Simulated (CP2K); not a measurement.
# wB97X/cc-pVDZ run of C3H10Si (SMILES C[SiH](C)C)

Aim: the energy change on altering one bond length of C3H10Si at wB97X/cc-pVDZ, from 2 runs. 

The calculation is run with CP2K 2026.2.

## 1. The system as given

C3H10Si has 14 atoms, charge 0, and is taken as a singlet. SMILES: `C[SiH](C)C`. The coordinates come from a PBE0-D4/def2-TZVP relaxation.

Bond lengths: C1–Si2 1.874 Å, Si2–C3 1.874 Å, Si2–C4 1.874 Å, C1–H5 1.093 Å, C1–H6 1.093 Å, C1–H7 1.094 Å, Si2–H8 1.494 Å, C3–H9 1.094 Å, C3–H10 1.093 Å, C3–H11 1.093 Å, C4–H12 1.093 Å, C4–H13 1.094 Å, C4–H14 1.093 Å. Some angles: C1–Si2–C3 110.3°, C1–Si2–C4 110.3°, C3–Si2–C4 110.3°, C1–Si2–H8 108.6°, C3–Si2–H8 108.6°, C4–Si2–H8 108.6°, Si2–C1–H5 111.2°, Si2–C1–H6 111.1°, Si2–C1–H7 110.9°, Si2–C3–H9 110.9°.

## 2. A single-point energy at wB97X/cc-pVDZ

Contents of run.inp:

```
&GLOBAL
  PROJECT run
  RUN_TYPE ENERGY
  PRINT_LEVEL MEDIUM
&END GLOBAL
&FORCE_EVAL
  METHOD QS
  &DFT
    BASIS_SET_FILE_NAME ./cc_pvdz.basis
    POTENTIAL_FILE_NAME POTENTIAL
    CHARGE 0
    MULTIPLICITY 1
    # Quickstep
    &QS
      METHOD GAPW
      EPS_DEFAULT 1.0E-10
    &END QS
    &MGRID
      CUTOFF 280
      REL_CUTOFF 50
      NGRIDS 4
    &END MGRID
    # isolated system
    &POISSON
      PERIODIC NONE
      POISSON_SOLVER MULTIPOLE
    &END POISSON
    &SCF
      SCF_GUESS ATOMIC
      EPS_SCF 1.0E-07
      MAX_SCF 100
      ADDED_MOS 3
      &DIAGONALIZATION
        ALGORITHM STANDARD
      &END DIAGONALIZATION
      &MIXING
        METHOD DIRECT_P_MIXING
        ALPHA 0.4
      &END MIXING
    &END SCF
    &XC
      &XC_FUNCTIONAL
        &HYB_GGA_XC_WB97X
        &END HYB_GGA_XC_WB97X
      &END XC_FUNCTIONAL
      &HF
        FRACTION 1.0
        &SCREENING
          EPS_SCHWARZ 1.0E-10
          SCREEN_ON_INITIAL_P F
        &END SCREENING
        &INTERACTION_POTENTIAL
          POTENTIAL_TYPE MIX_CL
          SCALE_COULOMB 0.157706
          SCALE_LONGRANGE 0.842294
          OMEGA 0.3
        &END INTERACTION_POTENTIAL
        &MEMORY
          MAX_MEMORY 1050
        &END MEMORY
      &END HF
    &END XC
    # extra output
    &PRINT
      &MOMENTS
        PERIODIC F
        REFERENCE COM
        MAX_MOMENT 1
      &END MOMENTS
      &MO ON
        ENERGIES T
        OCCUPATION_NUMBERS T
        NDIGITS 6
        &EACH
          QS_SCF 0
        &END EACH
        ADD_LAST NUMERIC
      &END MO
      &LOWDIN ON
      &END LOWDIN
      &HIRSHFELD OFF
      &END HIRSHFELD
      &MO_MOLDEN ON
        NDIGITS 8
      &END MO_MOLDEN
    &END PRINT
  &END DFT
  # structure
  &SUBSYS
    # box in angstrom
    &CELL
      ABC [angstrom] 10.9 11.5 10.7
      PERIODIC NONE
    &END CELL
    &COORD
      C     -0.956800     1.082600    -1.038400
      Si    -0.338800    -0.014600     0.348900
      C      1.239400     0.684100     1.077800
      C     -0.051300    -1.756700    -0.277600
      H     -1.888100     0.697200    -1.460900
      H     -1.145900     2.098700    -0.683100
      H     -0.221600     1.141300    -1.845900
      H     -1.379500    -0.059300     1.420400
      H      2.029000     0.733500     0.322800
      H      1.601800     0.063500     1.901200
      H      1.081800     1.694100     1.464300
      H     -0.968800    -2.184000    -0.689800
      H      0.706900    -1.767300    -1.065700
      H      0.291900    -2.413100     0.526000
    &END COORD
    &TOPOLOGY
      &CENTER_COORDINATES
      &END CENTER_COORDINATES
    &END TOPOLOGY
    &KIND C
      BASIS_SET cc-pVDZ
      POTENTIAL ALL
      LEBEDEV_GRID 194
      RADIAL_GRID 100
    &END KIND
    &KIND Si
      BASIS_SET cc-pVDZ
      POTENTIAL ALL
      LEBEDEV_GRID 194
      RADIAL_GRID 100
    &END KIND
    &KIND H
      BASIS_SET cc-pVDZ
      POTENTIAL ALL
      LEBEDEV_GRID 194
      RADIAL_GRID 100
    &END KIND
  &END SUBSYS
&END FORCE_EVAL
```

Started as:

```
OMP_NUM_THREADS=1 cp2k.psmp -i run.inp > run.out 2>&1
```

Standard output:

```text
CP2K| version string:                                       CP2K version 2026.2
[...]
 GLOBAL| Method name                                                        CP2K
[...]
 GLOBAL| Run type                                                         ENERGY
[...]
 DFT| Spin restricted Kohn-Sham (RKS) calculation                            RKS
 DFT| Multiplicity                                                             1
[...]
 DFT| Charge                                                                   0
[...]
 FUNCTIONAL| HYB_GGA_XC_WB97X:
[...]
 QS| Method:                                                                GAPW
[...]
 QS| Density cutoff [a.u.]:                                                140.0
[...]
 QS| Relative density cutoff [a.u.]:                                        25.0
[...]
                             - Atoms:                                         14
[...]
                             - Spherical basis functions:                    110
[...]
 Number of electrons:                                                         42
[...]
     1 P_Mix/Diag. 0.40E+00   17.8     0.92456166      -410.7425382769 -4.11E+02
[...]
    15 DIIS/Diag.  0.27E-07    2.4     0.00000005      -409.8181872610 -1.19E-12
  *** SCF run converged in    15 steps ***
[...]
  Overlap energy of the core charge distribution:               0.00000733063900
  Self energy of the core charge distribution:               -227.10338669057509
  Core Hamiltonian energy:                                   -178.81190747034458
  Hartree energy:                                              72.75423320535234
  Exchange-correlation energy:                                 -7.46786708320782
  Hartree-Fock Exchange energy:                               -11.76541679885655
[...]
                     Mulliken Population Analysis
 #  Atom  Element  Kind  Atomic population                           Net charge
       1     C        1          6.214102                             -0.214102
       2     Si       2         13.678253                              0.321747
       3     C        1          6.213920                             -0.213920
       4     C        1          6.213956                             -0.213956
       5     H        3          0.952651                              0.047349
       6     H        3          0.952640                              0.047360
       7     H        3          0.957023                              0.042977
       8     H        3          1.092609                             -0.092609
       9     H        3          0.957068                              0.042932
      10     H        3          0.952666                              0.047334
      11     H        3          0.952661                              0.047339
      12     H        3          0.952644                              0.047356
[...]
  Dipole moment [Debye]
    X=  0.4337007E+00 Y=  0.1859964E-01 Z= -0.4464142E+00  Total=      0.6226779
 ENERGY| Total FORCE_EVAL ( QS ) energy [hartree]           -409.818187260962588
[...]
```

Run time: 55 s. Hardware: 1 thread of Intel Xeon Platinum 8488C (Sapphire Rapids), shared host; peak memory 0.84 GiB.

## 3. The distorted shape at the same level

Contents of run.inp:

```
&FORCE_EVAL
    METHOD Quickstep
    &DFT
        BASIS_SET_FILE_NAME ./cc_pvdz.basis
        POTENTIAL_FILE_NAME POTENTIAL
        ! Quickstep
        &QS
            METHOD GAPW
            EPS_DEFAULT 1.0E-10
        &END QS
        ! plane-wave cutoff in Ry
        &MGRID
            CUTOFF 280
            REL_CUTOFF 50
            NGRIDS 4
        &END MGRID
        ! isolated system
        &POISSON
            PERIODIC NONE
            POISSON_SOLVER MULTIPOLE
        &END POISSON
        ! self-consistent field
        &SCF
            SCF_GUESS ATOMIC
            EPS_SCF 1.0E-07
            MAX_SCF 100
            ADDED_MOS 3
            &DIAGONALIZATION
                ALGORITHM STANDARD
            &END DIAGONALIZATION
            &MIXING
                METHOD DIRECT_P_MIXING
                ALPHA 0.4
            &END MIXING
        &END SCF
        &XC
            &XC_FUNCTIONAL
                &HYB_GGA_XC_WB97X
                &END HYB_GGA_XC_WB97X
            &END XC_FUNCTIONAL
            ! exact exchange
            &HF
                FRACTION 1.0
                &SCREENING
                    EPS_SCHWARZ 1.0E-10
                &END SCREENING
                &INTERACTION_POTENTIAL
                    POTENTIAL_TYPE MIX_CL
                    SCALE_COULOMB 0.157706
                    SCALE_LONGRANGE 0.842294
                    OMEGA 0.3
                &END INTERACTION_POTENTIAL
                &MEMORY
                    MAX_MEMORY 1050
                &END MEMORY
            &END HF
        &END XC
        &PRINT
            &MOMENTS
                PERIODIC F
                REFERENCE COM
                MAX_MOMENT 1
            &END MOMENTS
            &MO ON
                ENERGIES T
                OCCUPATION_NUMBERS T
                NDIGITS 6
                &EACH
                    QS_SCF 0
                &END EACH
                ADD_LAST NUMERIC
            &END MO
            &LOWDIN ON
            &END LOWDIN
            &HIRSHFELD OFF
            &END HIRSHFELD
        &END PRINT
    &END DFT
    &SUBSYS
        &CELL
            ABC 11 11.7 11
            PERIODIC NONE
        &END CELL
        &COORD
            C     -1.049487     1.247157    -1.246466
            Si    -0.338800    -0.014600     0.348900
            C      1.239400     0.684100     1.077800
            C     -0.051300    -1.756700    -0.277600
            H     -1.980787     0.861757    -1.668966
            H     -1.238587     2.263257    -0.891166
            H     -0.314287     1.305857    -2.053966
            H     -1.379500    -0.059300     1.420400
            H      2.029000     0.733500     0.322800
            H      1.601800     0.063500     1.901200
            H      1.081800     1.694100     1.464300
            H     -0.968800    -2.184000    -0.689800
            H      0.706900    -1.767300    -1.065700
            H      0.291900    -2.413100     0.526000
        &END COORD
        &TOPOLOGY
            &CENTER_COORDINATES
            &END CENTER_COORDINATES
        &END TOPOLOGY
        &KIND C
            BASIS_SET cc-pVDZ
            POTENTIAL ALL
            LEBEDEV_GRID 194
            RADIAL_GRID 100
        &END KIND
        &KIND Si
            BASIS_SET cc-pVDZ
            POTENTIAL ALL
            LEBEDEV_GRID 194
            RADIAL_GRID 100
        &END KIND
        &KIND H
            BASIS_SET cc-pVDZ
            POTENTIAL ALL
            LEBEDEV_GRID 194
            RADIAL_GRID 100
        &END KIND
    &END SUBSYS
&END FORCE_EVAL

&GLOBAL
    PROJECT_NAME run
    RUN_TYPE ENERGY
    PRINT_LEVEL MEDIUM
&END GLOBAL
```

Started as:

```
OMP_NUM_THREADS=1 cp2k.psmp run.inp > run.out
```

Standard output:

```text
CP2K| version string:                                       CP2K version 2026.2
[...]
 GLOBAL| Method name                                                        CP2K
[...]
 GLOBAL| Run type                                                         ENERGY
[...]
 DFT| Spin restricted Kohn-Sham (RKS) calculation                            RKS
 DFT| Multiplicity                                                             1
[...]
 DFT| Charge                                                                   0
[...]
 FUNCTIONAL| HYB_GGA_XC_WB97X:
[...]
 QS| Method:                                                                GAPW
[...]
 QS| Density cutoff [a.u.]:                                                140.0
[...]
 QS| Relative density cutoff [a.u.]:                                        25.0
[...]
                             - Atoms:                                         14
[...]
                             - Spherical basis functions:                    110
[...]
 Number of electrons:                                                         42
[...]
     1 P_Mix/Diag. 0.40E+00   16.8     0.91165386      -410.5093350712 -4.11E+02
[...]
    15 DIIS/Diag.  0.47E-07    2.4     0.00000008      -409.8011302561  1.14E-13
  *** SCF run converged in    15 steps ***
[...]
  Overlap energy of the core charge distribution:               0.00000732383598
  Self energy of the core charge distribution:               -227.10338669057509
  Core Hamiltonian energy:                                   -178.99483035487484
  Hartree energy:                                              72.93656736852121
  Exchange-correlation energy:                                 -7.41685762591039
  Hartree-Fock Exchange energy:                               -11.74699317171702
[...]
                     Mulliken Population Analysis
 #  Atom  Element  Kind  Atomic population                           Net charge
       1     C        1          6.286905                             -0.286905
       2     Si       2         13.636399                              0.363601
       3     C        1          6.214643                             -0.214643
       4     C        1          6.214500                             -0.214500
       5     H        3          0.954999                              0.045001
       6     H        3          0.954939                              0.045061
       7     H        3          0.958533                              0.041467
       8     H        3          1.080326                             -0.080326
       9     H        3          0.951859                              0.048141
      10     H        3          0.950665                              0.049335
      11     H        3          0.946776                              0.053224
      12     H        3          0.946775                              0.053225
[...]
  Dipole moment [Debye]
    X=  0.6751702E+00 Y= -0.3413323E+00 Z= -0.2795655E-01  Total=      0.7570628
 ENERGY| Total FORCE_EVAL ( QS ) energy [hartree]           -409.801130256121496
[...]
```

Run time: 57 s. Hardware: 1 thread of Intel Xeon Platinum 8488C (Sapphire Rapids), shared host; peak memory 0.9 GiB.

## 4. What came out

At wB97X/cc-pVDZ:

| quantity | value |
| --- | --- |
| first shape: total energy | -409.81819 Eh |
| first shape: dipole moment | 0.62 D |
| first shape: HOMO energy | -10.86 eV |
| first shape: LUMO energy | 3.82 eV |
| first shape: HOMO–LUMO gap | 14.68 eV |
| distorted shape: total energy | -409.80113 Eh |
| distorted shape: dipole moment | 0.76 D |
| distorted shape: HOMO energy | -10.19 eV |
| distorted shape: LUMO energy | 3.77 eV |
| distorted shape: HOMO–LUMO gap | 13.95 eV |
| energy change with the C1–Si2 bond stretched from 1.874 to 2.155 Å | 0.464 eV |

In words: With the C1–Si2 bond stretched from 1.874 to 2.155 Å the energy rises by 0.46 eV (44.8 kJ/mol). The first shape isn't relaxed at this level, so the change isn't measured from a minimum.
